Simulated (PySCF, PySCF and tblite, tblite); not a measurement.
# C5H10N2: a path driven as rotation about a bond, and NMR exchange

Aim: the barrier and rate of rotation about a bond in C5H10N2 (`C/N=C/C=C/NC`), and what it does to NMR lines.

Computed with tblite 0.8.0 (tight binding) and PySCF 2.14.0 (DFT, with response routines of our own); each step states its level. Atoms count from 0 throughout.

### Step 1. The starting structure

17 atoms, charge 0, multiplicity 1; geometry from: force field or distance geometry start.

Bonds of the start (Å): C0–H7 1.09, C0–H8 1.09, C0–H9 1.09, C0–N1 1.47, C2–C3 1.48, C2–H10 1.11, C3–C4 1.34, C3–H11 1.08, C4–H12 1.09, C4–N5 1.37, C6–H14 1.09, C6–H15 1.11, C6–H16 1.09, N1–C2 1.28, N5–C6 1.44, N5–H13 1.02.

### Step 2. GFN2-xTB relaxation, start minimum

The job: settings as JSON, then the geometry in Å.

```
{"job": {"xc": "GFN2-xTB", "basis": "xTB", "kind": "relax"}, "charge": 0, "multiplicity": 1}
C      3.675900    -0.185800    -0.734900
N      2.567700     0.518300    -0.073500
C      1.434400    -0.038200    -0.266100
C      0.193600     0.527600     0.314500
C     -0.984200    -0.065400     0.086700
N     -2.208400     0.336700     0.562800
C     -3.476900    -0.108900     0.044300
H      3.756500    -1.215000    -0.386400
H      4.614400     0.318400    -0.497800
H      3.537800    -0.166700    -1.817500
H      1.302600    -0.940100    -0.896400
H      0.296600     1.393900     0.950100
H     -1.052900    -0.948200    -0.540900
H     -2.207200     1.252400     1.008000
H     -3.513900    -1.195300    -0.017800
H     -4.285100     0.213100     0.726800
H     -3.657900     0.315200    -0.941100
```

On the command line:

```sh
OMP_NUM_THREADS=1 python ens_run.py task.json out
```

One launch serves the whole session.

Log:

```text
step      E/eV     max force
  0    -587.63270    1.674
  1    -587.70730    0.733
  2    -587.72262    0.338
  3    -587.73322    0.251
  4    -587.73918    0.274
  5    -587.74387    0.268
  6    -587.74798    0.177
  7    -587.75100    0.154
  8    -587.75417    0.203
  9    -587.75722    0.160
 10    -587.75931    0.101
 11    -587.76047    0.078
 12    -587.76130    0.084
 13    -587.76216    0.087
 14    -587.76291    0.060
 15    -587.76349    0.054
 16    -587.76400    0.053
 17    -587.76461    0.065
 18    -587.76533    0.068
 19    -587.76612    0.062
 20    -587.76682    0.061
 21    -587.76734    0.058
 22    -587.76771    0.048
 23    -587.76803    0.043
 24    -587.76837    0.044
 25    -587.76872    0.045
 26    -587.76906    0.041
 27    -587.76941    0.053
 28    -587.76983    0.056
 29    -587.77038    0.060
 30    -587.77106    0.070
 31    -587.77183    0.078
 32    -587.77269    0.066
 33    -587.77361    0.072
 34    -587.77449    0.083
 35    -587.77522    0.067
 36    -587.77581    0.073
 37    -587.77635    0.064
 38    -587.77697    0.057
 39    -587.77763    0.063
 40    -587.77827    0.058
 41    -587.77892    0.067
 42    -587.77968    0.073
 43    -587.78044    0.059
 44    -587.78102    0.049
 45    -587.78137    0.035
 46    -587.78161    0.034
 47    -587.78189    0.045
 48    -587.78222    0.044
 49    -587.78258    0.047
 50    -587.78297    0.057
 51    -587.78348    0.070
 52    -587.78404    0.156
 53    -587.78502    0.120
 54    -587.78685    0.097
 55    -587.78946    0.136
 56    -587.79246    0.140
 57    -587.79453    0.163
 58    -587.79694    0.154
 59    -587.80049    0.124
 60    -587.80318    0.110
 61    -587.80490    0.117
 62    -587.80696    0.138
 63    -587.80914    0.153
 64    -587.81155    0.142
 65    -587.81383    0.158
 66    -587.81463    0.145
 67    -587.81746    0.086
 68    -587.81891    0.089
 69    -587.82081    0.087
 70    -587.82178    0.123
 71    -587.82294    0.091
 72    -587.82420    0.074
 73    -587.82500    0.078
 74    -587.82598    0.088
 75    -587.82734    0.106
 76    -587.82910    0.108
 77    -587.83074    0.099
 78    -587.83197    0.073
 79    -587.83289    0.065
 80    -587.83367    0.067
 81    -587.83441    0.067
 82    -587.83494    0.067
 83    -587.83526    0.060
 84    -587.83555    0.045
 85    -587.83587    0.048
 86    -587.83624    0.049
 87    -587.83674    0.058
 88    -587.83717    0.063
 89    -587.83757    0.054
 90    -587.83792    0.043
 91    -587.83826    0.045
 92    -587.83854    0.037
 93    -587.83873    0.033
 94    -587.83888    0.030
 95    -587.83909    0.033
 96    -587.83938    0.035
 97    -587.83967    0.044
 98    -587.83998    0.047
 99    -587.84038    0.047
100    -587.84095    0.056
101    -587.84164    0.062
102    -587.84230    0.056
103    -587.84289    0.047
104    -587.84347    0.065
105    -587.84413    0.070
106    -587.84478    0.056
107    -587.84522    0.033
108    -587.84541    0.062
109    -587.84561    0.034
110    -587.84573    0.019
111    -587.84582    0.018
112    -587.84586    0.013
113    -587.84588    0.016
114    -587.84591    0.016
115    -587.84594    0.013
116    -587.84597    0.012
117    -587.84599    0.010
118    -587.84602    0.010
119    -587.84605    0.010
120    -587.84607    0.010
121    -587.84609    0.006
122    -587.84610    0.006
123    -587.84611    0.008
124    -587.84611    0.006
125    -587.84612    0.006
126    -587.84613    0.006
127    -587.84614    0.006
128    -587.84615    0.007
129    -587.84616    0.005
130    -587.84616    0.005
131    -587.84616    0.005
132    -587.84617    0.005
133    -587.84617    0.005
134    -587.84617    0.005
135    -587.84618    0.006
136    -587.84618    0.005
137    -587.84619    0.008
138    -587.84619    0.007
139    -587.84620    0.005
140    -587.84620    0.002
```

Relaxing gained 0.213 eV and moved the atoms by 0.40 Å on average (rms).

### Step 3. Relaxed scan, rotation

The job: settings as JSON, then the geometry in Å.

```
{"job": {"xc": "GFN2-xTB", "basis": "xTB", "coordinate": [["t", [1, 2, 3, 4], 0.25], ["t", [1, 2, 3, 11], 0.25], ["t", [10, 2, 3, 4], 0.25], ["t", [10, 2, 3, 11], 0.25]], "kind": "drive"}, "charge": 0, "multiplicity": 1}
C      3.685099    -0.153618    -0.717358
N      2.500648     0.506264    -0.273342
C      1.387959    -0.099197    -0.310986
C      0.175449     0.525427     0.117663
C     -1.017052    -0.095993     0.069724
N     -2.186030     0.422756     0.531521
C     -3.468143    -0.106471     0.149464
H      3.512482    -1.181924    -1.071513
H      4.401230    -0.173880     0.106825
H      4.128198     0.433845    -1.524352
H      1.296940    -1.136118    -0.681071
H      0.257878     1.535642     0.489767
H     -1.092717    -1.108270    -0.307315
H     -2.167024     1.403604     0.770142
H     -3.396609    -1.189559     0.059505
H     -4.202685     0.131468     0.919072
H     -3.822621     0.298054    -0.806987
```

Log:

```text
point  coordinate     E/eV
  0    103.700     -587.81230
  1    118.400     -587.74290
  2    133.300     -587.63636
  3    148.500     -587.52914
  4    163.800     -587.45091
  5    179.400     -587.42729
  6    194.900     -587.46483
  7    210.200     -587.54947
  8    225.200     -587.65219
  9    240.000     -587.74151
 10    254.700     -587.80079
 11    269.300     -587.82083
```

The highest point is number 5, 8.9 kcal/mol above the first.

### Step 4. Nudged elastic band, leg 1

The job, as its differences from that of step 3:

```diff
@@ -1,2 +1,2 @@
-{"job": {"xc": "GFN2-xTB", "basis": "xTB", "coordinate": [["t", [1, 2, 3, 4], 0.25], ["t", [1, 2, 3, 11], 0.25], ["t", [10, 2, 3, 4], 0.25], ["t", [10, 2, 3, 11], 0.25]], "kind": "drive"}, "charge": 0, "multiplicity": 1}
+{"job": {"xc": "GFN2-xTB", "basis": "xTB", "kind": "neb"}, "charge": 0, "multiplicity": 1}
 C      3.685099    -0.153618    -0.717358
```

Log:

```text
image   E - E0 / eV
  0       0.0000
  1       0.0552
  2       0.2518
  3       0.4186
  4       0.2419
  5       0.0754
  6       0.0245
```

The highest point is number 3, 9.7 kcal/mol above the first.

### Step 5. Saddle search, leg 1

The job: settings as JSON, then the geometry in Å.

```
{"job": {"xc": "GFN2-xTB", "basis": "xTB", "kind": "saddle"}, "charge": 0, "multiplicity": 1}
C      3.571934    -0.434928    -0.263898
N      2.316951     0.090753     0.168172
C      1.366354     0.215456    -0.641470
C      0.068402     0.773722    -0.240498
C     -0.945786     0.035386     0.207461
N     -2.139425     0.527494     0.681947
C     -3.334646    -0.275440     0.602127
H      3.591540    -0.710348    -1.329189
H      3.802192    -1.311476     0.343052
H      4.341748     0.313424    -0.069914
H      1.464438    -0.070773    -1.707888
H     -0.020996     1.849812    -0.314315
H     -0.850805    -1.039699     0.281698
H     -2.284375     1.511090     0.497811
H     -3.099692    -1.293054     0.912116
H     -4.083922     0.130997     1.281354
H     -3.763912    -0.312416    -0.408567
```

Log:

```text
step      E/eV     max force
  0    -587.42758   0.0607
  1    -587.42756   0.0091
  2    -587.42756   0.0000
lowest wavenumbers (cm-1): -216.6 94.3 109.1 129.9 172.0 195.2
```

Point group C1; 1 imaginary mode, 217i cm⁻¹, carried by N1, H10, H11, C2. Steps downhill from it reached both ends.

### Step 6. Shieldings, start: PBE0/pcSseg-1

The job: settings as JSON, then the geometry in Å.

```
{"job": {"kind": "nmr", "xc": "PBE0", "basis": "pcSseg-1", "pop": false}, "charge": 0, "multiplicity": 1}
C      3.685099    -0.153618    -0.717358
N      2.500648     0.506264    -0.273342
C      1.387959    -0.099197    -0.310986
C      0.175449     0.525427     0.117663
C     -1.017052    -0.095993     0.069724
N     -2.186030     0.422756     0.531521
C     -3.468143    -0.106471     0.149464
H      3.512482    -1.181924    -1.071513
H      4.401230    -0.173880     0.106825
H      4.128198     0.433845    -1.524352
H      1.296940    -1.136118    -0.681071
H      0.257878     1.535642     0.489767
H     -1.092717    -1.108270    -0.307315
H     -2.167024     1.403604     0.770142
H     -3.396609    -1.189559     0.059505
H     -4.202685     0.131468     0.919072
H     -3.822621     0.298054    -0.806987
```

Log:

```text
coarse grid: 13760 points
cycle   1  E = -305.5125438722  dE =  9.226e-01  |g| = 4.541e-01  |ddm| = 3.637e+00
cycle   2  E = -305.4222780655  dE =  9.027e-02  |g| = 7.604e-01  |ddm| = 1.510e+00
cycle   3  E = -305.5670583761  dE = -1.448e-01  |g| = 1.589e-01  |ddm| = 1.029e+00
cycle   4  E = -305.5728622863  dE = -5.804e-03  |g| = 3.898e-02  |ddm| = 1.637e-01
cycle   5  E = -305.5732041932  dE = -3.419e-04  |g| = 1.182e-02  |ddm| = 4.908e-02
cycle   6  E = -305.5732337387  dE = -2.955e-05  |g| = 4.484e-03  |ddm| = 1.238e-02
cycle   7  E = -305.5732381236  dE = -4.385e-06  |g| = 1.484e-03  |ddm| = 4.447e-03
final grid: 131744 points
cycle   8  E = -305.6112292108  dE = -3.372e-05  |g| = 8.775e-03  |ddm| = 3.240e-02
cycle   9  E = -305.6112206466  dE =  8.564e-06  |g| = 1.091e-02  |ddm| = 1.593e-02
cycle  10  E = -305.6112470216  dE = -2.637e-05  |g| = 2.138e-03  |ddm| = 9.002e-03
cycle  11  E = -305.6112481308  dE = -1.109e-06  |g| = 1.936e-04  |ddm| = 1.931e-03
cycle  12  E = -305.6112481373  dE = -6.460e-09  |g| = 1.085e-04  |ddm| = 2.160e-04
cycle  13  E = -305.6112481397  dE = -2.447e-09  |g| = 1.978e-05  |ddm| = 8.110e-05
cycle  14  E = -305.6112481398  dE = -5.184e-11  |g| = 1.186e-05  |ddm| = 2.301e-05
converged SCF energy = -305.6112481398

GIAO shielding tensors (ppm)
atom      isotropic    diamagn.    paramagn.     s11        s22        s33       span
  0 C      135.283     245.533    -110.250    106.844    120.529    178.477     71.633
  1 N      -77.603     325.927    -403.529   -422.438    -63.666    253.296    675.733
  2 C       24.672     254.872    -230.199    -69.281     48.575     94.723    164.005
  3 C       77.758     254.792    -177.034      5.342     87.908    140.024    134.682
  4 C       34.521     257.092    -222.571    -62.995     44.262    122.295    185.290
  5 N      180.507     325.143    -144.636    122.432    180.803    238.287    115.855
  6 C      150.245     241.369     -91.124    130.670    133.359    186.706     56.037
  7 H       28.840      29.091      -0.251     27.097     27.255     32.169      5.073
  8 H       27.822      27.404       0.418     24.817     26.517     32.132      7.315
  9 H       27.821      27.338       0.483     24.830     26.539     32.094      7.264
 10 H       24.063      33.654      -9.591     22.318     24.246     25.623      3.305
 11 H       26.105      34.967      -8.862     23.973     24.290     30.052      6.080
 12 H       25.525      35.038      -9.513     23.244     24.057     29.274      6.030
 13 H       28.892      35.200      -6.308     20.829     30.414     35.433     14.605
 14 H       28.934      27.990       0.944     25.495     27.440     33.867      8.372
 15 H       28.646      25.879       2.767     24.208     26.760     34.970     10.763
 16 H       28.579      26.910       1.669     23.810     26.708     35.218     11.408
```

Run time: 9.3 s. Hardware: 1 thread of AMD EPYC 9R45, shared host; peak memory 0.94 GiB.

This run: HOMO -5.57 eV, LUMO -0.15 eV; dipole 3.81 D.

[end of part 1 of 2]
